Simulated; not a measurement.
# CH6AlNO: a reaction over two bond lengths

Aim: map the energy of CH6AlNO over two coordinates, and find its wells, ridges and stiffness.

The runs use an electronic-structure code; RHF/def2-SVP.

## (1) Reference run: CH6AlNO, relaxed

input.yaml

```yaml
crystal:
  periodic: [false, false, false]
  atoms:
    - { symbol: Al, position_ang: [0.875056, -0.929717, -0.220473] }
    - { symbol: H, position_ang: [1.884819, 0.71519, -0.750573] }
    - { symbol: "N", position_ang: [-0.184344, 0.43009, 0.015951] }
    - { symbol: C, position_ang: [-1.445826, 0.989498, 0.395448] }
    - { symbol: H, position_ang: [0.971723, 0.931636, -0.451213] }
    - { symbol: O, position_ang: [1.240986, -2.596714, -0.193563] }
    - { symbol: H, position_ang: [-1.947164, 1.517409, -0.450969] }
    - { symbol: H, position_ang: [-1.347164, 1.727297, 1.22717] }
    - { symbol: H, position_ang: [-2.16271, 0.214236, 0.748843] }
    - { symbol: H, position_ang: [2.114724, -2.998825, -0.32062] }
basis:
  gaussian: { orbitals: def2-SVP }
hamiltonian:
  xc: hf
output:
  forces: true
relax:
  f_tol: 0.02
  max_steps: 120
  constraints: [{ distance: [1, 4] }, { distance: [0, 1] }, { distance: [2, 4] }]
  escape_saddle: false
```

Launch:

```sh
$ dft run input.yaml --threads 1 --pin off --max-ram 2560MiB --backend cpu --events-out ev --progress --plain --runs-dir out
```

Output:

```text
Warning: RAYON_NUM_THREADS=1 ignored (pool sized by the plan → 1); use --threads N
The last accepted step is kept in <dir> (removed where the run ends without a failure and the disk answers)
Engine: dft, x86_64-unknown-linux-gnu
Functional definition: HF
  exchange = exact_x
  correlation = 0
966 factors; integrals over basis functions are off by at most 3.1e-4 eV
mean field evaluation 1: about -11214.4103 eV, gradient 4.8e1 eV
mean field evaluation 2: about -11214.4877 eV, gradient 4.8e1 eV
mean field evaluation 4: about -11219.5387 eV, gradient 4.5e0 eV
mean field evaluation 8: about -11219.6163 eV, gradient 4.0e-1 eV
mean field -11219.61780840 eV, -412.3133495284 hartree, gradient 2.9e-5 eV, S^2 0.000000; 0 other end points of the search recorded, 0 dependent functions left out
the calculation of the forces begins
reference -11219.61780840 eV, -412.3133495284 hartree; 20, 20 occupied and 70, 70 virtual orbitals, 966 factors
relax step   1: F+E_penalty+E_count = -11219.61780840 eV  Δ(F+E_penalty+E_count) = +0.000e0 eV  max|allowed force component| = 1.453e0 eV/Å  Δτ_max = 0.0000 Å  (40 SCF iters, accepted)
  distance H 1 - H 4 held at 0.984992 Å   reaction = -2.0538e0 eV/Å
  distance Al 0 - H 1 held at 2.001586 Å   reaction = +1.4051e0 eV/Å
  distance N 2 - H 4 held at 1.343980 Å   reaction = +1.3807e0 eV/Å
these checks for a lower state are left out or cut short: starts, cluster_reference, orbital_swaps, neighbouring_geometries, increment
966 factors; integrals over basis functions are off by at most 3.0e-4 eV
mean field evaluation 16: about -11219.7101 eV, gradient 4.5e-1 eV
mean field -11219.71060175 eV, -412.3167596214 hartree, gradient 3.3e-5 eV, S^2 0.000000; 0 other end points of the search recorded, 0 dependent functions left out
the calculation of the forces begins
reference -11219.71060175 eV, -412.3167596214 hartree; 20, 20 occupied and 70, 70 virtual orbitals, 966 factors
relax step   2: F+E_penalty+E_count = -11219.71060175 eV  Δ(F+E_penalty+E_count) = -9.279e-2 eV  max|allowed force component| = 6.326e-1 eV/Å  Δτ_max = 0.0422 Å  (38 SCF iters, accepted)
  distance H 1 - H 4 held at 0.984992 Å   reaction = -2.0384e0 eV/Å
  distance Al 0 - H 1 held at 2.001586 Å   reaction = +1.4345e0 eV/Å
  distance N 2 - H 4 held at 1.343980 Å   reaction = +1.2366e0 eV/Å
these checks for a lower state are left out or cut short: starts, cluster_reference, orbital_swaps, neighbouring_geometries, increment
966 factors; integrals over basis functions are off by at most 2.9e-4 eV
mean field -11219.74155714 eV, -412.3178972109 hartree, gradient 4.2e-5 eV, S^2 0.000000; 0 other end points of the search recorded, 0 dependent functions left out
the calculation of the forces begins
reference -11219.74155714 eV, -412.3178972109 hartree; 20, 20 occupied and 70, 70 virtual orbitals, 966 factors
relax step   3: F+E_penalty+E_count = -11219.74155714 eV  Δ(F+E_penalty+E_count) = -3.096e-2 eV  max|allowed force component| = 2.892e-1 eV/Å  Δτ_max = 0.0419 Å  (37 SCF iters, accepted)
  distance H 1 - H 4 held at 0.984992 Å   reaction = -2.0164e0 eV/Å
  distance Al 0 - H 1 held at 2.001586 Å   reaction = +1.4793e0 eV/Å
  distance N 2 - H 4 held at 1.343980 Å   reaction = +8.5727e-1 eV/Å
these checks for a lower state are left out or cut short: starts, cluster_reference, orbital_swaps, neighbouring_geometries, increment
966 factors; integrals over basis functions are off by at most 2.8e-4 eV
mean field evaluation 32: about -11219.7485 eV, gradient 3.1e-3 eV
mean field -11219.74853394 eV, -412.3181536038 hartree, gradient 3.8e-5 eV, S^2 0.000000; 0 other end points of the search recorded, 0 dependent functions left out
the calculation of the forces begins
reference -11219.74853394 eV, -412.3181536038 hartree; 20, 20 occupied and 70, 70 virtual orbitals, 966 factors
relax step   4: F+E_penalty+E_count = -11219.74853394 eV  Δ(F+E_penalty+E_count) = -6.977e-3 eV  max|allowed force component| = 1.573e-1 eV/Å  Δτ_max = 0.0282 Å  (37 SCF iters, accepted)
  distance H 1 - H 4 held at 0.984992 Å   reaction = -2.0027e0 eV/Å
  distance Al 0 - H 1 held at 2.001586 Å   reaction = +1.4968e0 eV/Å
  distance N 2 - H 4 held at 1.343980 Å   reaction = +8.0353e-1 eV/Å
these checks for a lower state are left out or cut short: starts, cluster_reference, orbital_swaps, neighbouring_geometries, increment
966 factors; integrals over basis functions are off by at most 2.7e-4 eV
mean field -11219.75135178 eV, -412.3182571572 hartree, gradient 4.0e-5 eV, S^2 0.000000; 0 other end points of the search recorded, 0 dependent functions left out
the calculation of the forces begins
reference -11219.75135178 eV, -412.3182571572 hartree; 20, 20 occupied and 70, 70 virtual orbitals, 966 factors
relax step   5: F+E_penalty+E_count = -11219.75135178 eV  Δ(F+E_penalty+E_count) = -2.818e-3 eV  max|allowed force component| = 3.404e-1 eV/Å  Δτ_max = 0.0507 Å  (36 SCF iters, accepted)
  distance H 1 - H 4 held at 0.984992 Å   reaction = -1.8737e0 eV/Å
  distance Al 0 - H 1 held at 2.001586 Å   reaction = +1.4866e0 eV/Å
  distance N 2 - H 4 held at 1.343980 Å   reaction = +9.1820e-1 eV/Å
these checks for a lower state are left out or cut short: starts, cluster_reference, orbital_swaps, neighbouring_geometries, increment
966 factors; integrals over basis functions are off by at most 2.7e-4 eV
mean field -11219.76354309 eV, -412.3187051797 hartree, gradient 4.2e-5 eV, S^2 0.000000; 0 other end points of the search recorded, 0 dependent functions left out
the calculation of the forces begins
reference -11219.76354309 eV, -412.3187051797 hartree; 20, 20 occupied and 70, 70 virtual orbitals, 966 factors
relax step   6: F+E_penalty+E_count = -11219.76354309 eV  Δ(F+E_penalty+E_count) = -1.219e-2 eV  max|allowed force component| = 5.787e-2 eV/Å  Δτ_max = 0.0842 Å  (37 SCF iters, accepted)
  distance H 1 - H 4 held at 0.984992 Å   reaction = -1.9589e0 eV/Å
  distance Al 0 - H 1 held at 2.001586 Å   reaction = +1.5468e0 eV/Å
  distance N 2 - H 4 held at 1.343980 Å   reaction = +8.2505e-1 eV/Å
these checks for a lower state are left out or cut short: starts, cluster_reference, orbital_swaps, neighbouring_geometries, increment
966 factors; integrals over basis functions are off by at most 2.7e-4 eV
mean field -11219.76440956 eV, -412.3187370218 hartree, gradient 4.4e-5 eV, S^2 0.000000; 0 other end points of the search recorded, 0 dependent functions left out
the calculation of the forces begins
reference -11219.76440956 eV, -412.3187370218 hartree; 20, 20 occupied and 70, 70 virtual orbitals, 966 factors
relax step   7: F+E_penalty+E_count = -11219.76440956 eV  Δ(F+E_penalty+E_count) = -8.665e-4 eV  max|allowed force component| = 9.555e-3 eV/Å  Δτ_max = 0.0436 Å  (36 SCF iters, accepted)
  distance H 1 - H 4 held at 0.984992 Å   reaction = -1.9567e0 eV/Å
  distance Al 0 - H 1 held at 2.001586 Å   reaction = +1.5238e0 eV/Å
  distance N 2 - H 4 held at 1.343980 Å   reaction = +8.2288e-1 eV/Å
966 factors; integrals over basis functions are off by at most 2.7e-4 eV
mean field evaluation 64: about -11219.7545 eV, gradient 3.4e-1 eV
mean field -11219.76440956 eV, -412.3187370218 hartree, gradient 4.4e-5 eV, S^2 0.000000; 1 other end points of the search recorded, 0 dependent functions left out
the calculation of the forces begins
reference -11219.76440956 eV, -412.3187370218 hartree; 20, 20 occupied and 70, 70 virtual orbitals, 966 factors
Total energy: -11219.76440956 eV, -412.3187370218 hartree
Atom 0 at     0.833828    -0.924150    -0.185166 Å, force     0.785223     1.232441    -0.419948 eV/Å
Atom 1 at     1.856242     0.706302    -0.735295 Å, force     1.046544    -1.613110    -0.178691 eV/Å
Atom 2 at    -0.214635     0.378195     0.030726 Å, force     0.701157     0.324111    -0.284634 eV/Å
Atom 3 at    -1.451092     0.993804     0.392703 Å, force     0.000819    -0.004768     0.000477 eV/Å
Atom 4 at     0.936921     0.891949    -0.434308 Å, force    -2.531861     0.056129     0.882658 eV/Å
Atom 5 at     1.370472    -2.488886    -0.190491 Å, force     0.002503     0.007411    -0.000948 eV/Å
Atom 6 at    -1.908897     1.519547    -0.452703 Å, force     0.000233     0.000823     0.000095 eV/Å
Atom 7 at    -1.321863     1.727273     1.196412 Å, force    -0.000231     0.000519     0.000011 eV/Å
Atom 8 at    -2.186808     0.264677     0.746550 Å, force    -0.000949    -0.000348    -0.000043 eV/Å
Atom 9 at     2.085931    -3.068611    -0.368426 Å, force    -0.003438    -0.003208     0.001022 eV/Å
Dipole moment:     0.203824    -0.466785    -0.014732 e Å
```

Wall time 6.8 s (1 thread of AMD EPYC 9R45 (Zen 5), shared host); peak memory 0.17 GiB.

Step by step:

```
step  energy from step 1 (eV)  largest force component (eV/Å)
   1                   0.0000                          1.4535
   2                  -0.0928                          0.6326
   3                  -0.1237                          0.2892
   4                  -0.1307                          0.1573
   5                  -0.1335                          0.3404
   6                  -0.1457                          0.0579
   7                  -0.1466                          0.0096
```

Distances of close pairs at the start and the end, largest changes first:

```
  bond  before (Å)  after (Å)  change (Å)
Al1–N3       1.740      1.686      -0.054
Al1–O6       1.707      1.654      -0.053
Al1–H5       1.878      1.836      -0.042
O6–H10       0.970      0.938      -0.032
 C4–H7       1.116      1.096      -0.021
 C4–H8       1.116      1.096      -0.020
 C4–H9       1.113      1.095      -0.019
 N3–C4       1.431      1.428      -0.003
```

## (2) Setting up the map

- distance H2–H5 (bond that forms): 13 values from 0.666 to 2.466 Å
- distance Al1–H2 (bond that breaks): 13 values from 1.368 to 2.868 Å

Relaxed at each point: all other coordinates. Energies count from a guessed transition structure relaxed with its forming and breaking bonds held. Points are written as (first, second).

Of the runs on the grid, 3 are shown in the steps below; the others differ only in the two coordinates.

## (3) Point (2.466 Å, 1.528 Å)

input.yaml

```yaml
crystal:
  periodic: [false, false, false]
  atoms:
    - { symbol: Al, position_ang: [1.216748, -0.562932, -0.362479] }
    - { symbol: H, position_ang: [2.437809, 0.193948, -0.882986] }
    - { symbol: "N", position_ang: [-0.017278, 0.638733, -0.070158] }
    - { symbol: C, position_ang: [-1.369606, 0.825226, 0.384673] }
    - { symbol: H, position_ang: [0.428661, 1.513594, -0.332519] }
    - { symbol: O, position_ang: [1.023437, -2.210592, -0.096659] }
    - { symbol: H, position_ang: [-2.022803, 1.262998, -0.37724] }
    - { symbol: H, position_ang: [-1.440881, 1.462281, 1.272294] }
    - { symbol: H, position_ang: [-1.802725, -0.138608, 0.653826] }
    - { symbol: H, position_ang: [1.546737, -2.984549, -0.18875] }
basis:
  gaussian: { orbitals: def2-SVP }
hamiltonian:
  xc: hf
output:
  forces: true
relax:
  f_tol: 0.02
  max_steps: 50
  escape_saddle: false
  constraints: [{ distance: [1, 4] }, { distance: [0, 1] }]
scf:
  lower_state_search: "off"
```

Launch:

```sh
$ dft run input.yaml --threads 1 --pin off --max-ram 2560MiB --backend cpu --events-out ev --progress --plain --runs-dir out
```

Output:

```text
Warning: RAYON_NUM_THREADS=1 ignored (pool sized by the plan → 1); use --threads N
[... 5 set-up lines as earlier in the session ...]
these checks for a lower state are left out or cut short: stability, starts, cluster_reference, orbital_swaps, neighbouring_geometries, increment
959 factors; integrals over basis functions are off by at most 2.9e-4 eV
mean field evaluation 1: about -11219.0561 eV, gradient 4.6e1 eV
mean field evaluation 2: about -11219.1365 eV, gradient 4.6e1 eV
mean field evaluation 4: about -11223.4843 eV, gradient 3.0e0 eV
mean field evaluation 8: about -11223.5256 eV, gradient 1.9e-1 eV
mean field -11223.52568032 eV, -412.4569611729 hartree, gradient 8.6e-7 eV, S^2 0.000000; 0 other end points of the search recorded, 0 dependent functions left out
the calculation of the forces begins
reference -11223.52568032 eV, -412.4569611729 hartree; 20, 20 occupied and 70, 70 virtual orbitals, 959 factors
relax step   1: F+E_penalty+E_count = -11223.52568032 eV  Δ(F+E_penalty+E_count) = +0.000e0 eV  max|allowed force component| = 8.105e-1 eV/Å  Δτ_max = 0.0000 Å  (24 SCF iters, accepted)
  distance H 1 - H 4 held at 2.466000 Å   reaction = -4.5098e-1 eV/Å
  distance Al 0 - H 1 held at 1.528000 Å   reaction = -6.1586e-1 eV/Å
these checks for a lower state are left out or cut short: stability, starts, cluster_reference, orbital_swaps, neighbouring_geometries, increment
959 factors; integrals over basis functions are off by at most 2.9e-4 eV
mean field evaluation 16: about -11223.5314 eV, gradient 8.0e-1 eV
mean field -11223.53308419 eV, -412.4572332599 hartree, gradient 7.6e-7 eV, S^2 0.000000; 0 other end points of the search recorded, 0 dependent functions left out
the calculation of the forces begins
reference -11223.53308419 eV, -412.4572332599 hartree; 20, 20 occupied and 70, 70 virtual orbitals, 959 factors
relax step   2: F+E_penalty+E_count = -11223.53308419 eV  Δ(F+E_penalty+E_count) = -7.404e-3 eV  max|allowed force component| = 2.485e-1 eV/Å  Δτ_max = 0.0111 Å  (18 SCF iters, accepted)
  distance H 1 - H 4 held at 2.466000 Å   reaction = -5.0328e-1 eV/Å
  distance Al 0 - H 1 held at 1.528000 Å   reaction = -5.9867e-1 eV/Å
these checks for a lower state are left out or cut short: stability, starts, cluster_reference, orbital_swaps, neighbouring_geometries, increment
959 factors; integrals over basis functions are off by at most 2.9e-4 eV
mean field -11223.53481486 eV, -412.4572968610 hartree, gradient 4.4e-6 eV, S^2 0.000000; 0 other end points of the search recorded, 0 dependent functions left out
the calculation of the forces begins
reference -11223.53481486 eV, -412.4572968610 hartree; 20, 20 occupied and 70, 70 virtual orbitals, 959 factors
relax step   3: F+E_penalty+E_count = -11223.53481486 eV  Δ(F+E_penalty+E_count) = -1.731e-3 eV  max|allowed force component| = 4.489e-2 eV/Å  Δτ_max = 0.0135 Å  (15 SCF iters, accepted)
  distance H 1 - H 4 held at 2.466000 Å   reaction = -5.3742e-1 eV/Å
  distance Al 0 - H 1 held at 1.528000 Å   reaction = -5.7737e-1 eV/Å
these checks for a lower state are left out or cut short: stability, starts, cluster_reference, orbital_swaps, neighbouring_geometries, increment
959 factors; integrals over basis functions are off by at most 2.9e-4 eV
mean field evaluation 32: about -11223.5350 eV, gradient 4.4e-4 eV
mean field -11223.53502880 eV, -412.4573047230 hartree, gradient 1.8e-6 eV, S^2 0.000000; 0 other end points of the search recorded, 0 dependent functions left out
the calculation of the forces begins
reference -11223.53502880 eV, -412.4573047230 hartree; 20, 20 occupied and 70, 70 virtual orbitals, 959 factors
relax step   4: F+E_penalty+E_count = -11223.53502880 eV  Δ(F+E_penalty+E_count) = -2.139e-4 eV  max|allowed force component| = 2.373e-2 eV/Å  Δτ_max = 0.0064 Å  (14 SCF iters, accepted)
  distance H 1 - H 4 held at 2.466000 Å   reaction = -5.4875e-1 eV/Å
  distance Al 0 - H 1 held at 1.528000 Å   reaction = -5.6546e-1 eV/Å
these checks for a lower state are left out or cut short: stability, starts, cluster_reference, orbital_swaps, neighbouring_geometries, increment
959 factors; integrals over basis functions are off by at most 2.9e-4 eV
mean field -11223.53508241 eV, -412.4573066933 hartree, gradient 1.7e-6 eV, S^2 0.000000; 0 other end points of the search recorded, 0 dependent functions left out
the calculation of the forces begins
reference -11223.53508241 eV, -412.4573066933 hartree; 20, 20 occupied and 70, 70 virtual orbitals, 959 factors
relax step   5: F+E_penalty+E_count = -11223.53508241 eV  Δ(F+E_penalty+E_count) = -5.361e-5 eV  max|allowed force component| = 1.961e-2 eV/Å  Δτ_max = 0.0036 Å  (14 SCF iters, accepted)
  distance H 1 - H 4 held at 2.466000 Å   reaction = -5.5153e-1 eV/Å
  distance Al 0 - H 1 held at 1.528000 Å   reaction = -5.6194e-1 eV/Å
Total energy: -11223.53508241 eV, -412.4573066933 hartree
Atom 0 at     1.200870    -0.559720    -0.357442 Å, force    -0.446934    -0.267931     0.194522 eV/Å
Atom 1 at     2.431395     0.180606    -0.879467 Å, force     0.901601    -0.024798    -0.316743 eV/Å
Atom 2 at    -0.013462     0.667407    -0.075088 Å, force     0.000442    -0.003659     0.000638 eV/Å
Atom 3 at    -1.368234     0.820249     0.384822 Å, force     0.001164    -0.001598    -0.004837 eV/Å
Atom 4 at     0.437772     1.527041    -0.337492 Å, force    -0.446248     0.298096     0.122329 eV/Å
Atom 5 at     1.012298    -2.210663    -0.092385 Å, force    -0.019609    -0.007933     0.006275 eV/Å
Atom 6 at    -2.023292     1.254107    -0.378002 Å, force    -0.000824     0.001446     0.000968 eV/Å
Atom 7 at    -1.440033     1.452704     1.275926 Å, force     0.001798     0.000572    -0.000340 eV/Å
Atom 8 at    -1.782046    -0.153948     0.647590 Å, force    -0.001959     0.000395     0.001553 eV/Å
Atom 9 at     1.544830    -2.977684    -0.188461 Å, force     0.010568     0.005409    -0.004365 eV/Å
Dipole moment:     0.093796    -0.058468    -0.027170 e Å
Checks for a lower state left out: stability, starts, cluster_reference, orbital_swaps, neighbouring_geometries, increment
```

Wall time 3.8 s (1 thread of AMD EPYC 9R45 (Zen 5), shared host); peak memory 0.17 GiB.

That is −3.77 eV from the zero.

[end of part 1 of 2]
